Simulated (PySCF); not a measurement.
# CH7Ge2NSi: core binding energies at several levels of theory

Aim: compute the core binding energies of CH7Ge2NSi (`N#[C][Ge@H]([SiH3])[GeH3]`) at several levels, and see how far they spread and what each costs.

Computed with PySCF 2.14.0, with density-fitted response routines of our own, on a single molecule in the gas phase. Atoms count from 0, in the outputs and in this text.

## Step 1: The starting structure

12 atoms, charge 0, multiplicity 1; geometry from: GFN2-xTB. The atoms were then displaced at random by about 0.01 Å, so the start is not that level's minimum.

Bonds of the start (Å): N0–C1 1.12, C1–Ge2 1.92, Ge2–Si3 2.41, Ge2–Ge4 2.39, Ge2–H5 1.53, Si3–H6 1.47, Si3–H7 1.45, Si3–H8 1.44, Ge4–H9 1.51, Ge4–H10 1.48, Ge4–H11 1.50.

## Step 2: Geometry optimisation at PBE0-D3(BJ)/def2-SVP

The job: settings as JSON, then the geometry in Å.

```
{"job": {"xc": "PBE0", "basis": "def2-SVP", "d3": "d3bj", "grid": 1, "shake": 0.01, "kind": "geom"}, "charge": 0, "multiplicity": 1}
N      0.072890     3.160140    -0.697620
C      0.049770     2.131050    -0.243820
Ge     0.042110     0.356710     0.479410
Si     2.149480    -0.692380    -0.022260
Ge    -2.062890    -0.561900    -0.178170
H     -0.074370     0.726890     1.961580
H      2.131160    -2.014490     0.619000
H      3.238960     0.114450     0.489720
H      2.237560    -0.846930    -1.448830
H     -2.309500    -1.915800     0.436580
H     -2.197020    -0.761430    -1.640420
H     -3.238450     0.275430     0.235800
```

Launch:

```
$ OMP_NUM_THREADS=1 python probes_run.py task.json out
```

The driver reads the jobs from task.json and runs them one after another.

Output:

```text
step   0  E = -4539.10594131  max force = 0.088824
step   1  E = -4539.11636820  max force = 0.009537
step   2  E = -4539.11682392  max force = 0.001817
step   3  E = -4539.11689106  max force = 0.000941
step   4  E = -4539.11693892  max force = 0.001340
step   5  E = -4539.11695798  max force = 0.000781
step   6  E = -4539.11696427  max force = 0.000254
optimisation converged
```

It took 2.1 min on 1 thread of Arm Neoverse N1, shared host; peak memory 0.63 GiB.

Relaxation path:

```
step  energy from step 0 (eV)  largest force component (eV/Å)
   0                   0.0000                          4.5675
   1                  -0.2837                          0.4904
   2                  -0.2961                          0.0934
   3                  -0.2980                          0.0484
   4                  -0.2993                          0.0689
   5                  -0.2998                          0.0402
   6                  -0.3000                          0.0131
```

Close pairs (by a distance rule), those that changed most:

```
   bond  before (Å)  after (Å)  change (Å)
Ge4–H10       1.482      1.537      +0.055
 Si3–H8       1.438      1.492      +0.055
 Si3–H7       1.449      1.492      +0.043
Ge2–Ge4       2.389      2.427      +0.038
  N0–C1       1.125      1.160      +0.036
Ge4–H11       1.501      1.536      +0.035
 Ge4–H9       1.507      1.539      +0.031
 Si3–H6       1.470      1.494      +0.024
```

The final coordinates are the input of the step that follows.

```
                         at the end point                value
  point group (found at 0.08 Å tolerance)                   C1
rotational constants (GHz, main isotopes)  1.827, 1.031, 0.745
                        dipole moment (D)                 3.97
```

## Step 3: X-ray photoelectron lines: SCAN, X2C

The job: settings as JSON, then the geometry in Å.

```
{"job": {"kind": "xps"}, "charge": 0, "multiplicity": 1}
N      0.189207     3.206515    -0.715929
C      0.127154     2.177996    -0.182077
Ge     0.021341     0.429658     0.634442
Si     1.988133    -0.732635    -0.050809
Ge    -2.039971    -0.555665    -0.184527
H     -0.015091     0.689937     2.150247
H      1.965487    -2.096900     0.556904
H      3.207157     0.002671     0.394658
H      1.968134    -0.845691    -1.538739
H     -2.200429    -1.952549     0.440520
H     -1.941170    -0.682871    -1.712758
H     -3.235124     0.329334     0.199733
```

Level: delta-SCF UKS SCAN, pcX-2 on the ionised atom, pcseg-1 elsewhere, spin-free X2C.

Output:

```text
ground state, core basis on atom 0 (N), 166 functions
  cycle   1  E = -4574.97657404  |g| = 4.06e-01
  cycle   2  E = -4574.75548531  |g| = 1.02e+00
  cycle   3  E = -4575.00923912  |g| = 2.01e-01
  cycle   4  E = -4575.01823603  |g| = 4.23e-02
  cycle   5  E = -4575.01877608  |g| = 9.27e-03
  cycle   6  E = -4575.01880911  |g| = 3.04e-03
  cycle   7  E = -4575.01880943  |g| = 8.84e-04
  cycle   8  E = -4575.01880901  |g| = 2.37e-04
  E(ground) = -4575.31394559 Eh
hole in N 1s of atom 0
  cycle   1  E = -4559.42971391  |g| = 1.84e+00
  cycle   2  E = -4556.16567480  |g| = 2.72e+00
  cycle   3  E = -4559.65540934  |g| = 8.02e-01
  cycle   4  E = -4559.91164485  |g| = 7.20e-01
  cycle   5  E = -4560.11572624  |g| = 2.87e-01
  cycle   6  E = -4560.14754545  |g| = 5.78e-02
  cycle   7  E = -4560.14995429  |g| = 1.61e-02
  cycle   8  E = -4560.15024519  |g| = 7.52e-03
  cycle   9  E = -4560.15033280  |g| = 4.85e-03
  cycle  10  E = -4560.15037415  |g| = 2.15e-03
  cycle  11  E = -4560.15038050  |g| = 5.96e-04
  cycle  12  E = -4560.15037962  |g| = 1.64e-04
  E(ion) = -4560.44566480 Eh   <S^2> = 0.8158   hole on atom = 1.000   binding energy = 404.587 eV
ground state, core basis on atom 1 (C), 166 functions
  cycle   1  E = -4575.00995335  |g| = 5.81e-02
  cycle   2  E = -4575.00947988  |g| = 4.95e-02
  cycle   3  E = -4575.00900151  |g| = 6.69e-02
  cycle   4  E = -4575.01002134  |g| = 4.86e-03
  cycle   5  E = -4575.01003085  |g| = 3.17e-04
  E(ground) = -4575.30808780 Eh
hole in C 1s of atom 1
  cycle   1  E = -4563.73827948  |g| = 1.50e+00
  cycle   2  E = -4558.69147561  |g| = 2.68e+00
  cycle   3  E = -4562.70332222  |g| = 1.55e+00
  cycle   4  E = -4564.09432598  |g| = 6.67e-01
  cycle   5  E = -4564.19924490  |g| = 4.90e-01
  cycle   6  E = -4564.29997594  |g| = 7.09e-02
  cycle   7  E = -4564.30396929  |g| = 1.55e-02
  cycle   8  E = -4564.30419831  |g| = 1.08e-02
  cycle   9  E = -4564.30434175  |g| = 4.83e-03
  cycle  10  E = -4564.30441005  |g| = 3.12e-03
  cycle  11  E = -4564.30444915  |g| = 1.33e-03
  cycle  12  E = -4564.30445370  |g| = 5.20e-04
  cycle  13  E = -4564.30445426  |g| = 2.14e-04
  E(ion) = -4564.60144646 Eh   <S^2> = 0.8234   hole on atom = 1.000   binding energy = 291.343 eV
ground state, core basis on atom 3 (Si), 177 functions
  cycle   1  E = -4575.09596959  |g| = 2.87e-01
  cycle   2  E = -4575.09544034  |g| = 6.23e-02
  cycle   3  E = -4575.09021662  |g| = 1.60e-01
  cycle   4  E = -4575.09612713  |g| = 1.67e-02
  cycle   5  E = -4575.09617022  |g| = 1.80e-03
  cycle   6  E = -4575.09617176  |g| = 2.41e-04
  E(ground) = -4575.35093799 Eh
hole in Si 1s of atom 3
  cycle   1  E = -4506.14743005  |g| = 4.35e+00
  cycle   2  E = -4505.98172089  |g| = 2.22e+00
  cycle   3  E = -4506.48312146  |g| = 1.03e+00
  cycle   4  E = -4506.94897099  |g| = 7.21e-01
  cycle   5  E = -4507.11500692  |g| = 4.49e-01
  cycle   6  E = -4507.21990289  |g| = 4.96e-02
  cycle   7  E = -4507.22134621  |g| = 2.20e-02
  cycle   8  E = -4507.22167519  |g| = 5.93e-03
  cycle   9  E = -4507.22169449  |g| = 2.24e-03
  cycle  10  E = -4507.22170027  |g| = 3.47e-04
  E(ion) = -4507.48435331 Eh   <S^2> = 0.7526   hole on atom = 1.000   binding energy = 1846.744 eV
hole in Si 2p of atom 3
  cycle   1  E = -4570.80435365  |g| = 1.23e+00
  cycle   2  E = -4570.52757414  |g| = 1.17e+00
  cycle   3  E = -4571.03705961  |g| = 4.14e-01
  cycle   4  E = -4571.08696463  |g| = 3.43e-01
  cycle   5  E = -4571.13478494  |g| = 1.19e-01
  cycle   6  E = -4571.14301060  |g| = 1.52e-02
  cycle   7  E = -4571.14315050  |g| = 4.86e-03
  cycle   8  E = -4571.14317205  |g| = 1.80e-03
  cycle   9  E = -4571.14317458  |g| = 3.94e-04
  E(ion) = -4571.40972348 Eh   <S^2> = 0.7530   hole on atom = 1.002   binding energy = 107.246 eV
  2p3/2 = 107.025 eV   2p1/2 = 107.648 eV
```

It took 44 s on 1 thread of Arm Neoverse N1, shared host; peak memory 0.56 GiB.

The holes in one table. −ε is the ground-state orbital energy:

```
       hole  stands for                environment  ΔSCF (eV; 2p as the shell's mean)  −ε (eV)   ⟨S²⟩
  N1s on N0          N0           nitrile nitrogen                             404.59    386.0  0.816
  C1s on C1          C1             nitrile carbon                             291.34    274.3  0.823
Si1s on Si3         Si3  silicon bonded to Ge, 3 H                            1846.74   1794.0  0.753
Si2p on Si3         Si3  silicon bonded to Ge, 3 H                             107.23     96.8  0.753
```

With the spin-orbit splitting: Si3 2p3/2 107.02, 2p1/2 107.65 eV. The table gives each 2p level as the mean over the whole 2p shell (two parts 2p3/2, one part 2p1/2), which differs a little from the single hole in the log.

## Step 4: Core holes by ΔSCF: B3LYP, X2C

Settings changed since step 3:

```diff
@@ -1,2 +1,2 @@
-{"job": {"kind": "xps"}, "charge": 0, "multiplicity": 1}
+{"job": {"kind": "xps", "xc": "B3LYP"}, "charge": 0, "multiplicity": 1}
 N      0.189207     3.206515    -0.715929
```

With the program's defaults for keys left out, this is: delta-SCF UKS B3LYP, pcX-2 on the ionised atom, pcseg-1 elsewhere, spin-free X2C.

Output:

```text
ground state, core basis on atom 0 (N), 166 functions
  cycle   1  E = -4575.21348827  |g| = 4.27e-01
  cycle   2  E = -4575.01264311  |g| = 1.01e+00
  cycle   3  E = -4575.25841305  |g| = 1.07e-01
  cycle   4  E = -4575.26099430  |g| = 3.66e-02
  cycle   5  E = -4575.26138546  |g| = 3.64e-03
  cycle   6  E = -4575.26138780  |g| = 9.16e-04
  cycle   7  E = -4575.26138852  |g| = 2.12e-04
  E(ground) = -4575.26776174 Eh
hole in N 1s of atom 0
  cycle   1  E = -4559.68095489  |g| = 1.85e+00
  cycle   2  E = -4557.19560760  |g| = 2.65e+00
  cycle   3  E = -4560.10588179  |g| = 6.15e-01
  cycle   4  E = -4560.22295240  |g| = 5.50e-01
  cycle   5  E = -4560.37626292  |g| = 1.88e-01
  cycle   6  E = -4560.38925659  |g| = 3.62e-02
  cycle   7  E = -4560.39010497  |g| = 8.37e-03
  cycle   8  E = -4560.39017299  |g| = 2.45e-03
  cycle   9  E = -4560.39018481  |g| = 1.50e-03
  cycle  10  E = -4560.39018888  |g| = 5.20e-04
  cycle  11  E = -4560.39018711  |g| = 1.03e-04
  E(ion) = -4560.39652817 Eh   <S^2> = 0.7767   hole on atom = 1.000   binding energy = 404.667 eV
ground state, core basis on atom 1 (C), 166 functions
  cycle   1  E = -4575.25441324  |g| = 5.44e-02
  cycle   2  E = -4575.25268146  |g| = 9.63e-02
  cycle   3  E = -4575.25457661  |g| = 2.39e-02
  cycle   4  E = -4575.25469947  |g| = 3.22e-03
  cycle   5  E = -4575.25470077  |g| = 1.76e-04
  E(ground) = -4575.26087767 Eh
hole in C 1s of atom 1
  cycle   1  E = -4563.98692178  |g| = 1.51e+00
  cycle   2  E = -4559.77264720  |g| = 2.67e+00
  cycle   3  E = -4563.96932714  |g| = 9.18e-01
  cycle   4  E = -4564.28203653  |g| = 8.05e-01
  cycle   5  E = -4564.52888679  |g| = 1.64e-01
  cycle   6  E = -4564.54181974  |g| = 3.81e-02
  cycle   7  E = -4564.54280079  |g| = 7.94e-03
  cycle   8  E = -4564.54290338  |g| = 4.52e-03
  cycle   9  E = -4564.54294325  |g| = 2.68e-03
  cycle  10  E = -4564.54297188  |g| = 1.51e-03
  cycle  11  E = -4564.54297477  |g| = 5.16e-04
  cycle  12  E = -4564.54297499  |g| = 1.05e-04
  E(ion) = -4564.54919159 Eh   <S^2> = 0.7824   hole on atom = 1.000   binding energy = 291.480 eV
ground state, core basis on atom 3 (Si), 177 functions
  cycle   1  E = -4575.31231341  |g| = 1.64e-01
  cycle   2  E = -4575.31219159  |g| = 4.62e-02
  cycle   3  E = -4575.31130827  |g| = 7.46e-02
  cycle   4  E = -4575.31245827  |g| = 1.66e-02
  cycle   5  E = -4575.31251676  |g| = 1.45e-03
  cycle   6  E = -4575.31251553  |g| = 1.39e-04
  E(ground) = -4575.31899024 Eh
hole in Si 1s of atom 3
  cycle   1  E = -4506.40123656  |g| = 4.39e+00
  cycle   2  E = -4506.65209273  |g| = 2.04e+00
  cycle   3  E = -4507.22097065  |g| = 6.75e-01
  cycle   4  E = -4507.39777802  |g| = 4.41e-01
  cycle   5  E = -4507.46657065  |g| = 2.50e-01
  cycle   6  E = -4507.49649200  |g| = 1.88e-02
  cycle   7  E = -4507.49669069  |g| = 7.96e-03
  cycle   8  E = -4507.49673046  |g| = 1.40e-03
  cycle   9  E = -4507.49673079  |g| = 3.70e-04
  E(ion) = -4507.50324418 Eh   <S^2> = 0.7520   hole on atom = 1.000   binding energy = 1845.360 eV
hole in Si 2p of atom 3
  cycle   1  E = -4571.02874199  |g| = 1.22e+00
  cycle   2  E = -4570.97249326  |g| = 1.03e+00
  cycle   3  E = -4571.33922172  |g| = 2.38e-01
  cycle   4  E = -4571.35317493  |g| = 2.11e-01
  cycle   5  E = -4571.37088844  |g| = 6.70e-02
  cycle   6  E = -4571.37335492  |g| = 7.32e-03
  cycle   7  E = -4571.37338819  |g| = 1.35e-03
  cycle   8  E = -4571.37338962  |g| = 6.16e-04
  cycle   9  E = -4571.37339141  |g| = 1.46e-04
  E(ion) = -4571.37990444 Eh   <S^2> = 0.7532   hole on atom = 1.002   binding energy = 107.188 eV
  2p3/2 = 106.959 eV   2p1/2 = 107.577 eV
```

Run time: 84 s. Hardware: 1 thread of Arm Neoverse N1, shared host; peak memory 0.79 GiB.

Binding energies by hole, beside the orbital energy of the ground state; the difference holds orbital relaxation and, for a density functional, its self-interaction error:

```
       hole  stands for                environment  ΔSCF (eV; 2p as the shell's mean)  −ε (eV)   ⟨S²⟩
  N1s on N0          N0           nitrile nitrogen                             404.67    389.8  0.777
  C1s on C1          C1             nitrile carbon                             291.48    277.7  0.782
Si1s on Si3         Si3  silicon bonded to Ge, 3 H                            1845.36   1803.5  0.752
Si2p on Si3         Si3  silicon bonded to Ge, 3 H                             107.16     99.4  0.753
```

With the spin-orbit splitting: Si3 2p3/2 106.96, 2p1/2 107.58 eV. The table gives each 2p level as the mean over the whole 2p shell (two parts 2p3/2, one part 2p1/2), which differs a little from the single hole in the log.

## Step 5: X-ray photoelectron lines: PBE0, X2C

Settings changed since step 4:

```diff
@@ -1,2 +1,2 @@
-{"job": {"kind": "xps", "xc": "B3LYP"}, "charge": 0, "multiplicity": 1}
+{"job": {"kind": "xps", "xc": "PBE0"}, "charge": 0, "multiplicity": 1}
 N      0.189207     3.206515    -0.715929
```

With the program's defaults for keys left out, this is: delta-SCF UKS PBE0, pcX-2 on the ionised atom, pcseg-1 elsewhere, spin-free X2C.

Output:

```text
ground state, core basis on atom 0 (N), 166 functions
  cycle   1  E = -4574.32137736  |g| = 3.96e-01
  cycle   2  E = -4574.17370160  |g| = 8.92e-01
  cycle   3  E = -4574.36194411  |g| = 8.10e-02
  cycle   4  E = -4574.36345744  |g| = 3.23e-02
  cycle   5  E = -4574.36375662  |g| = 2.74e-03
  cycle   6  E = -4574.36375609  |g| = 6.97e-04
  cycle   7  E = -4574.36375860  |g| = 1.70e-04
  E(ground) = -4574.36872170 Eh
hole in N 1s of atom 0
  cycle   1  E = -4558.79965037  |g| = 1.85e+00
  cycle   2  E = -4556.82221728  |g| = 2.48e+00
  cycle   3  E = -4559.29043848  |g| = 5.46e-01
  cycle   4  E = -4559.40345005  |g| = 4.13e-01
  cycle   5  E = -4559.49896050  |g| = 1.71e-01
  cycle   6  E = -4559.51008936  |g| = 2.83e-02
  cycle   7  E = -4559.51063335  |g| = 7.84e-03
  cycle   8  E = -4559.51071091  |g| = 3.13e-03
  cycle   9  E = -4559.51074055  |g| = 1.85e-03
  cycle  10  E = -4559.51074689  |g| = 5.06e-04
  cycle  11  E = -4559.51074600  |g| = 9.93e-05
  E(ion) = -4559.51568117 Eh   <S^2> = 0.7861   hole on atom = 1.000   binding energy = 404.172 eV
ground state, core basis on atom 1 (C), 166 functions
  cycle   1  E = -4574.35696984  |g| = 6.96e-02
  cycle   2  E = -4574.35522168  |g| = 9.79e-02
  cycle   3  E = -4574.35701971  |g| = 3.68e-02
  cycle   4  E = -4574.35731649  |g| = 1.01e-03
  cycle   5  E = -4574.35731562  |g| = 1.07e-04
  E(ground) = -4574.36211391 Eh
hole in C 1s of atom 1
  cycle   1  E = -4563.10800497  |g| = 1.51e+00
  cycle   2  E = -4561.29882663  |g| = 2.22e+00
  cycle   3  E = -4563.53082980  |g| = 4.21e-01
  cycle   4  E = -4563.52272801  |g| = 5.38e-01
  cycle   5  E = -4563.65735241  |g| = 1.26e-01
  cycle   6  E = -4563.66392867  |g| = 2.81e-02
  cycle   7  E = -4563.66456328  |g| = 8.02e-03
  cycle   8  E = -4563.66473816  |g| = 5.37e-03
  cycle   9  E = -4563.66488050  |g| = 2.83e-03
  cycle  10  E = -4563.66490001  |g| = 9.66e-04
  cycle  11  E = -4563.66489911  |g| = 1.75e-04
  E(ion) = -4563.66974372 Eh   <S^2> = 0.8000   hole on atom = 1.000   binding energy = 290.954 eV
ground state, core basis on atom 3 (Si), 177 functions
  cycle   1  E = -4574.41392660  |g| = 2.08e-01
  cycle   2  E = -4574.41377241  |g| = 4.10e-02
  cycle   3  E = -4574.41275262  |g| = 7.78e-02
  cycle   4  E = -4574.41406273  |g| = 1.09e-02
  cycle   5  E = -4574.41408979  |g| = 1.20e-03
  cycle   6  E = -4574.41408825  |g| = 9.71e-05
  E(ground) = -4574.41911414 Eh
hole in Si 1s of atom 3
  cycle   1  E = -4505.53359451  |g| = 4.38e+00
  cycle   2  E = -4505.93633493  |g| = 1.90e+00
  cycle   3  E = -4506.44119790  |g| = 5.65e-01
  cycle   4  E = -4506.56551927  |g| = 3.52e-01
  cycle   5  E = -4506.61153223  |g| = 1.88e-01
  cycle   6  E = -4506.62833037  |g| = 1.35e-02
  cycle   7  E = -4506.62843520  |g| = 5.12e-03
  cycle   8  E = -4506.62845228  |g| = 9.46e-04
  cycle   9  E = -4506.62845227  |g| = 2.92e-04
  E(ion) = -4506.63351452 Eh   <S^2> = 0.7521   hole on atom = 1.000   binding energy = 1844.540 eV
hole in Si 2p of atom 3
  cycle   1  E = -4570.14296169  |g| = 1.22e+00
  cycle   2  E = -4570.16163523  |g| = 9.39e-01
  cycle   3  E = -4570.46178929  |g| = 2.02e-01
  cycle   4  E = -4570.47252855  |g| = 1.75e-01
  cycle   5  E = -4570.48473612  |g| = 5.37e-02
  cycle   6  E = -4570.48631550  |g| = 5.49e-03
  cycle   7  E = -4570.48633151  |g| = 1.15e-03
  cycle   8  E = -4570.48633367  |g| = 5.52e-04
  cycle   9  E = -4570.48633300  |g| = 1.70e-04
  E(ion) = -4570.49139451 Eh   <S^2> = 0.7540   hole on atom = 1.002   binding energy = 106.879 eV
  2p3/2 = 106.651 eV   2p1/2 = 107.267 eV
```

It took 81 s on 1 thread of Arm Neoverse N1, shared host; peak memory 0.79 GiB.

Binding energies by hole, beside the orbital energy of the ground state; the difference holds orbital relaxation and, for a density functional, its self-interaction error:

```
       hole  stands for                environment  ΔSCF (eV; 2p as the shell's mean)  −ε (eV)   ⟨S²⟩
  N1s on N0          N0           nitrile nitrogen                             404.17    391.6  0.786
  C1s on C1          C1             nitrile carbon                             290.95    279.1  0.800
Si1s on Si3         Si3  silicon bonded to Ge, 3 H                            1844.54   1807.3  0.752
Si2p on Si3         Si3  silicon bonded to Ge, 3 H                             106.86    100.2  0.754
```

With the spin-orbit splitting: Si3 2p3/2 106.65, 2p1/2 107.27 eV. The table gives each 2p level as the mean over the whole 2p shell (two parts 2p3/2, one part 2p1/2), which differs a little from the single hole in the log.

(Continued in part 2 of 3.)
